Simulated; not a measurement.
# MgSe: the cost of one run

Computed with an electronic-structure code (DFT PBE, scalar-relativistic, unless a step's input says otherwise).

### 1 The system as given

Symmetry: P6_3mc, No. 186, hexagonal system. The conventional cell has a = 4.221 Å, b = 4.221 Å, c = 6.817 Å, α = 90.00°, β = 90.00°, γ = 120.00°. Mg (site symmetry 3m) is surrounded by 4 Se at 2.57 to 2.58 Å. Se (site symmetry 3m) has 4 Mg at 2.57 to 2.58 Å as nearest neighbours.

Coordinates:

```cif
data_structure
_symmetry_space_group_name_H-M 'P6_3mc'
_symmetry_Int_Tables_number 186
_cell_length_a 4.2215
_cell_length_b 4.2215
_cell_length_c 6.8167
_cell_angle_alpha 90.000
_cell_angle_beta 90.000
_cell_angle_gamma 120.000
_cell_volume 105.20
loop_
_atom_site_label
_atom_site_type_symbol
_atom_site_symmetry_multiplicity
_atom_site_Wyckoff_symbol
_atom_site_fract_x
_atom_site_fract_y
_atom_site_fract_z
_atom_site_occupancy
Mg1 Mg 2 b 0.66667 0.33333 0.49831 1
Se1 Se 2 b 0.66667 0.33333 0.87669 1
```

The file gives the conventional cell by its symmetry; the runs use the cell typed in the input.

Atoms are numbered in the order of the input: Mg1, Mg2, Se3, Se4.

### 2 The deformed structure

Space group P6_3mc before, P6_3mc after.

### 3 LAPW, all electrons

File input.yaml:

```yaml
crystal:
  lattice:
    - [4.2214672133, 0.0, 0.0]
    - [-2.1107336067, 3.655897848, 0.0]
    - [0.0, 0.0, 6.6803834734]
  atoms:
    - { symbol: Mg, position: [0.6666666667, 0.3333333333, 0.49831224] }
    - { symbol: Mg, position: [0.3333333333, 0.6666666667, 0.99831224] }
    - { symbol: Se, position: [0.6666666667, 0.3333333333, 0.87668776] }
    - { symbol: Se, position: [0.3333333333, 0.6666666667, 0.37668776] }
kpoints:
  mp_grid: { grid: [7, 7, 4] }
  band_path:
    path:
      - [0.0, 0.0, 0.0]
      - [0.5, 0.0, 0.0]
      - [0.3333333333, 0.3333333333, 0.0]
      - [0.0, 0.0, 0.0]
      - [0.0, 0.0, 0.5]
      - [0.5, 0.0, 0.5]
      - [0.3333333333, 0.3333333333, 0.5]
      - [0.0, 0.0, 0.5]
      - [0.5, 0.0, 0.5]
    npoints: 5
scf:
  occupations: { method: fermi_dirac, width: 0.01 }
hamiltonian:
  xc: pbe
  pseudopotentials: { kind: all_electron, lapw: { basis_error: 0.0005 } }
output:
  forces: true
  stress: true
  eigenvalues: true
```

The run is started by

```bash
$ dft run input.yaml --threads 1 --pin off --max-ram 6144MiB --backend cpu --events-out ev --progress --plain --runs-dir out
```

Q: Estimate wall time and peak memory on 1 thread of Arm Neoverse V1, shared host.

About 67 s, with a peak of 0.38 GiB.
